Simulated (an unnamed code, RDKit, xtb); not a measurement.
# Isomers of C4H6O3Si, a sample narrowed down, part 2 of 2

Which of a sample of isomers of C4H6O3Si is the most stable in the gas at 298.15 K, and what are its properties? The sample is small against all isomers, and the most stable one of this formula need not be in it.

xtb, the unnamed code and PySCF; isolated molecules.

## 7. Vibrations and thermal terms

The lowest few in one piece go on as finalists. In this search the thermal terms come from GFN2-xTB at its own nearest minimum. The first, c966a:

File start.xyz:

```xyz
14
c966a
C     -0.662889     1.296791    -0.286752
C     -1.595841     0.312308     0.388121
C      1.557609     0.069622     0.223310
C      0.626413     0.685736    -0.830149
O     -0.881859     2.483081    -0.348798
O      0.953963    -0.519936     1.284628
O      2.746957     0.067571     0.106941
Si    -0.652060    -0.472302     1.827974
H     -1.849453    -0.498375    -0.316500
H     -2.516152     0.822971     0.705180
H     -1.074960    -1.865196     2.111159
H     -0.710021     0.363677     3.052273
H      0.371431    -0.131162    -1.529161
H      1.195477     1.446535    -1.377208
```

Command:

```bash
$ xtb start.xyz --gfn 2 --ohess tight
```

Standard output (excerpt; [...] marks lines left out):

```text
* xtb version 6.7.1
[...]
          :  # basis functions                  44          :
[...]
          :  # electrons                        44          :
[...]
          :  Hamiltonian                  GFN2-xTB          :
[...]
          :  net charge                          0          :
          :  unpaired electrons                  0          :
[...]
   *** convergence criteria satisfied after 12 iterations ***
[...]
   *** GEOMETRY OPTIMIZATION CONVERGED AFTER 16 ITERATIONS ***
[...]
   *** convergence criteria satisfied after 3 iterations ***
[...]
         ::                     SUMMARY                     ::
         :::::::::::::::::::::::::::::::::::::::::::::::::::::
         :: total energy             -25.606667218155 Eh    ::
         :: gradient norm              0.000488918575 Eh/a0 ::
         :: HOMO-LUMO gap              3.919642198957 eV    ::
         ::.................................................::
         :: SCC energy               -25.855545600695 Eh    ::
         :: -> isotropic ES            0.085263013813 Eh    ::
         :: -> anisotropic ES          0.001346710498 Eh    ::
         :: -> anisotropic XC         -0.000173403717 Eh    ::
         :: -> dispersion             -0.010844869515 Eh    ::
         :: repulsion energy           0.248878382540 Eh    ::
         :: add. restraining           0.000000000000 Eh    ::
         :: total charge               0.000000000000 e     ::
         :::::::::::::::::::::::::::::::::::::::::::::::::::::
[...]
        22        2.0000           -0.4131418             -11.2422 (HOMO)
        23                         -0.2690975              -7.3225 (LUMO)
[...]
molecular dipole:
                 x           y           z       tot (Debye)
 q only:       -1.450      -1.304       0.387
   full:       -1.491      -1.323       0.065       5.070
molecular quadrupole (traceless):
[...]
          | TOTAL ENERGY              -25.606667218155 Eh   |
          | TOTAL ENTHALPY            -25.503839156191 Eh   |
          | TOTAL FREE ENERGY         -25.546085747724 Eh   |
          | GRADIENT NORM               0.000488894380 Eh/α |
[...]
```

## 8. Thermal terms of the finalists

As xtb prints them, at 298.15 K, with its own treatment of low modes:

| label | SMILES | spin | lowest mode (cm⁻¹) | zero-point (kcal/mol) | G − E (kcal/mol) |
| --- | --- | --- | --- | --- | --- |
| c966a | O=C1C[SiH2]OC(=O)C1 | singlet | 63 | 58.8 | 38.0 |
| c810a | O=C1CCC(=O)[SiH2]O1 | singlet | 39 | 58.8 | 38.0 |
| c723b | O=C(O)C1=COC[SiH2]1 | singlet | 66 | 58.2 | 37.3 |

## 9. The final energy

Single points at CCSD(T)/def2-SVP + MP2/def2-TZVPP - MP2/def2-SVP on the refined geometries decide the order.

c966a, CCSD(T)/def2-SVP:

File input.yaml:

```yaml
crystal:
  periodic: [false, false, false]
  atoms:
    - {symbol: C, position_ang: [-0.662889, 1.296791, -0.286752]}
    - {symbol: C, position_ang: [-1.595841, 0.312308, 0.388121]}
    - {symbol: C, position_ang: [1.557609, 0.069622, 0.223310]}
    - {symbol: C, position_ang: [0.626413, 0.685736, -0.830149]}
    - {symbol: O, position_ang: [-0.881859, 2.483081, -0.348798]}
    - {symbol: O, position_ang: [0.953963, -0.519936, 1.284628]}
    - {symbol: O, position_ang: [2.746957, 0.067571, 0.106941]}
    - {symbol: Si, position_ang: [-0.652060, -0.472302, 1.827974]}
    - {symbol: H, position_ang: [-1.849453, -0.498375, -0.316500]}
    - {symbol: H, position_ang: [-2.516152, 0.822971, 0.705180]}
    - {symbol: H, position_ang: [-1.074960, -1.865196, 2.111159]}
    - {symbol: H, position_ang: [-0.710021, 0.363677, 3.052273]}
    - {symbol: H, position_ang: [0.371431, -0.131162, -1.529161]}
    - {symbol: H, position_ang: [1.195477, 1.446535, -1.377208]}
basis:
  gaussian: {orbitals: def2-SVP}
total_charge: 0
correlation: {method: ccsd_t, frozen_orbitals: {O: 1, Si: 5, H: 0, C: 1}}
```

Command:

```bash
$ dft run input.yaml --threads 4 --pin off --max-ram 7830MiB --events-out events.jsonl --progress --plain --runs-dir runs
```

Standard output (excerpt; [...] marks lines left out):

```text
Warning: RAYON_NUM_THREADS=4 ignored (pool sized by the plan → 4); use --threads N
Functional definition: HF
  name "HF"
[...]
1446 factors; integrals over basis functions are off by at most 1.1e-3 eV
[...]
mean field -18181.52980170 eV, -668.1588963289 hartree, gradient 2.9e-6 eV, S^2 0.000000; 0 other end points of the search recorded, 0 dependent functions left out
12 core orbitals not correlated: weight in the atoms' cores, before any rotation towards them, 1.000 or more for the frozen orbitals, at most 0.000 for the correlated occupied ones
reference -18181.52980170 eV, -668.1588963289 hartree; 22, 22 occupied and 112, 112 virtual orbitals, 1446 factors
second order -31.48398471 eV of doubles, -0.00000000 eV of singles
cycle   1  -31.63118421 eV  change   -1.5e-1 eV  update   1.5e-1
[...]
cycle  12  -32.78035522 eV  change   -1.9e-5 eV  update   1.5e-5
perturbative correction -1.11715935 eV, -0.0410548487 hartree
Total energy: -18215.42731626 eV, -669.4046070125 hartree
```

It took 9.9 s on 4 threads of Intel Xeon 6975P-C (Granite Rapids), shared host; peak memory 1.3 GiB.

## 10. c966a at MP2/def2-TZVPP

input.yaml, as its differences from that of step 9:

```diff
@@ -18,4 +18,6 @@
 basis:
-  gaussian: {orbitals: def2-SVP}
-total_charge: 0
-correlation: {method: ccsd_t, frozen_orbitals: {O: 1, Si: 5, H: 0, C: 1}}
+  gaussian:
+    orbitals: def2-TZVPP
+correlation:
+  method: mp2
+  frozen_orbitals: {O: 1, Si: 5, H: 0, C: 1}
```

Command:

```bash
$ dft run input.yaml --threads 4 --pin off --max-ram 7830MiB --events-out events.jsonl --progress --plain --runs-dir runs
```

Standard output:

```text
Warning: RAYON_NUM_THREADS=4 ignored (pool sized by the plan → 4); use --threads N
Functional definition: HF
  name "HF"
  exchange = exact_x
  correlation = 0
2104 factors; integrals over basis functions are off by at most 1.0e-3 eV
mean field evaluation 1: about -18188.7872 eV, gradient 5.8e1 eV
mean field evaluation 2: about -18189.2365 eV, gradient 5.9e1 eV
mean field evaluation 4: about -18196.4566 eV, gradient 7.0e0 eV
mean field evaluation 8: about -18196.6548 eV, gradient 8.3e-1 eV
mean field evaluation 16: about -18196.6600 eV, gradient 2.2e-6 eV
mean field -18196.65997908 eV, -668.7149200921 hartree, gradient 2.1e-6 eV, S^2 0.000000; 0 other end points of the search recorded, 0 dependent functions left out
12 core orbitals not correlated: weight in the atoms' cores, before any rotation towards them, 1.000 or more for the frozen orbitals, at most 0.000 for the correlated occupied ones
reference -18196.65997908 eV, -668.7149200921 hartree; 22, 22 occupied and 309, 309 virtual orbitals, 2104 factors
second order -39.19078870 eV of doubles, -0.00000000 eV of singles
Total energy: -18235.85076778 eV, -670.1551550122 hartree
```

It took 6 s on 4 threads of Intel Xeon 6975P-C (Granite Rapids), shared host; peak memory 1.3 GiB.

## 11. c810a at CCSD(T)/def2-SVP

File input.yaml:

```yaml
crystal:
  periodic: [false, false, false]
  atoms:
    - {symbol: C, position_ang: [-1.774651, 1.557646, 0.001800]}
    - {symbol: C, position_ang: [-1.532763, 0.144682, 0.524518]}
    - {symbol: C, position_ang: [-0.501960, -0.681554, -0.266466]}
    - {symbol: C, position_ang: [0.904601, -0.106127, -0.177556]}
    - {symbol: O, position_ang: [-2.862438, 2.032339, -0.151910]}
    - {symbol: O, position_ang: [1.904328, -0.789814, -0.139194]}
    - {symbol: O, position_ang: [-0.655231, 2.283302, -0.274377]}
    - {symbol: Si, position_ang: [0.972238, 1.825031, -0.139477]}
    - {symbol: H, position_ang: [-2.507724, -0.358606, 0.538443]}
    - {symbol: H, position_ang: [-1.206284, 0.233663, 1.577505]}
    - {symbol: H, position_ang: [-0.475402, -1.728447, 0.074139]}
    - {symbol: H, position_ang: [-0.780188, -0.696169, -1.337296]}
    - {symbol: H, position_ang: [1.706605, 2.379788, -1.301360]}
    - {symbol: H, position_ang: [1.548798, 2.316067, 1.139184]}
basis:
  gaussian: {orbitals: def2-SVP}
correlation: {method: ccsd_t, frozen_orbitals: {O: 1, Si: 5, H: 0, C: 1}}
```

Command:

```bash
$ dft run input.yaml --threads 4 --pin off --max-ram 7830MiB --events-out events.jsonl --progress --plain --runs-dir runs
```

Standard output (excerpt; [...] marks lines left out):

```text
Warning: RAYON_NUM_THREADS=4 ignored (pool sized by the plan → 4); use --threads N
Functional definition: HF
  name "HF"
[...]
1447 factors; integrals over basis functions are off by at most 1.3e-3 eV
[...]
mean field -18181.05836901 eV, -668.1415714971 hartree, gradient 3.6e-6 eV, S^2 0.000000; 0 other end points of the search recorded, 0 dependent functions left out
12 core orbitals not correlated: weight in the atoms' cores, before any rotation towards them, 1.000 or more for the frozen orbitals, at most 0.000 for the correlated occupied ones
reference -18181.05836901 eV, -668.1415714971 hartree; 22, 22 occupied and 112, 112 virtual orbitals, 1447 factors
second order -31.46367314 eV of doubles, -0.00000000 eV of singles
cycle   1  -31.63992417 eV  change   -1.8e-1 eV  update   1.5e-1
[...]
cycle  11  -32.80765195 eV  change    5.3e-5 eV  update   3.3e-5
perturbative correction -1.11532600 eV, -0.0409874745 hartree
Total energy: -18214.98134696 eV, -669.3882179431 hartree
```

It took 9.6 s on 4 threads of Intel Xeon 6975P-C (Granite Rapids), shared host; peak memory 1.3 GiB.

## 12. Putting it together

Energies in kcal/mol from c966a; G adds the thermal terms to the CCSD(T)/def2-SVP + MP2/def2-TZVPP - MP2/def2-SVP energy. The columns left of the relaxed level are at the tight-binding geometries.

| label | SMILES | spin | GFN2-xTB | HF/STO-3G | r2SCAN-D4/def2-SVP | B3LYP-D3(BJ)/def2-SVP | HF/def2-SVP | MP2/def2-SVP | CCSD(T)/def2-SVP + MP2/def2-TZVPP - MP2/def2-SVP | G | share at equilibrium | T1 |
| --- | --- | --- | --- | --- | --- | --- | --- | --- | --- | --- | --- | --- |
| c966a | O=C1C[SiH2]OC(=O)C1 | singlet | 0.0 | 0.0 | 0.0 | 0.0 | 0.0 | 0.0 | 0.0 | 0.0 | 100.0 % | 0.016 |
| c810a | O=C1CCC(=O)[SiH2]O1 | singlet | 10.8 | 4.4 | 11.7 | 10.7 | 10.9 | 11.3 | 11.4 | 11.4 | < 0.1 % | 0.016 |
| c723b | O=C(O)C1=COC[SiH2]1 | singlet | 41.9 | 25.1 | 30.5 | 33.0 | 35.1 | 36.7 | 36.1 | 35.3 | < 0.1 % | 0.017 |

Lowest found: c966a, `O=C1C[SiH2]OC(=O)C1`, a singlet. Bond lengths: C1–C2 1.515 Å, C1–C4 1.527 Å, C3–C4 1.535 Å, C1–O5 1.208 Å, C3–O6 1.356 Å, C3–O7 1.195 Å, C2–Si8 1.892 Å, O6–Si8 1.696 Å, C2–H9 1.104 Å, C2–H10 1.099 Å, Si8–H11 1.483 Å, Si8–H12 1.484 Å, C4–H13 1.105 Å, C4–H14 1.096 Å. Some angles: C1–C2–Si8 107.5°, C2–C1–C4 114.7°, C2–C1–O5 123.3°, C4–C1–O5 121.9°, C1–C4–C3 115.4°, C4–C3–O6 116.2°, C4–C3–O7 122.5°, O6–C3–O7 121.2°, C3–O6–Si8 131.3°, C2–Si8–O6 103.9°.

```xyz
14

C    -0.6629    1.2968   -0.2868
C    -1.5958    0.3123    0.3881
C     1.5576    0.0696    0.2233
C     0.6264    0.6857   -0.8301
O    -0.8819    2.4831   -0.3488
O     0.9540   -0.5199    1.2846
O     2.7470    0.0676    0.1069
Si   -0.6521   -0.4723    1.8280
H    -1.8495   -0.4984   -0.3165
H    -2.5162    0.8230    0.7052
H    -1.0750   -1.8652    2.1112
H    -0.7100    0.3637    3.0523
H     0.3714   -0.1312   -1.5292
H     1.1955    1.4465   -1.3772
```

## 13. Outcome

What follows sums up all 2 parts.

```
                                 quantity                                                                    value
                   lowest structure found                                             O=C1C[SiH2]OC(=O)C1, singlet
                            next finalist                  O=C1CCC(=O)[SiH2]O1, singlet, 11.4 kcal/mol higher in G
share at equilibrium, among the finalists                                                                  100.0 %
                                   funnel  12 starts, 12 minima at GFN2-xTB, 7 screening runs, 3 relaxed, 3 ranked
```

In words: The lowest structure found is `O=C1C[SiH2]OC(=O)C1`. Among the finalists first place is clear (11.4 kcal/mol); structures outside the list aren't covered. GFN2-xTB, HF/STO-3G, r2SCAN-D4/def2-SVP, B3LYP-D3(BJ)/def2-SVP, HF/def2-SVP and MP2/def2-SVP already put its bonding pattern lowest among the structures in one piece. Lowest found is not proven lowest: the search is finite, and each finalist counts with one conformer. Only 8 drawn patterns were tried, so whole families of isomers are missing, and the result ranks this sample alone.
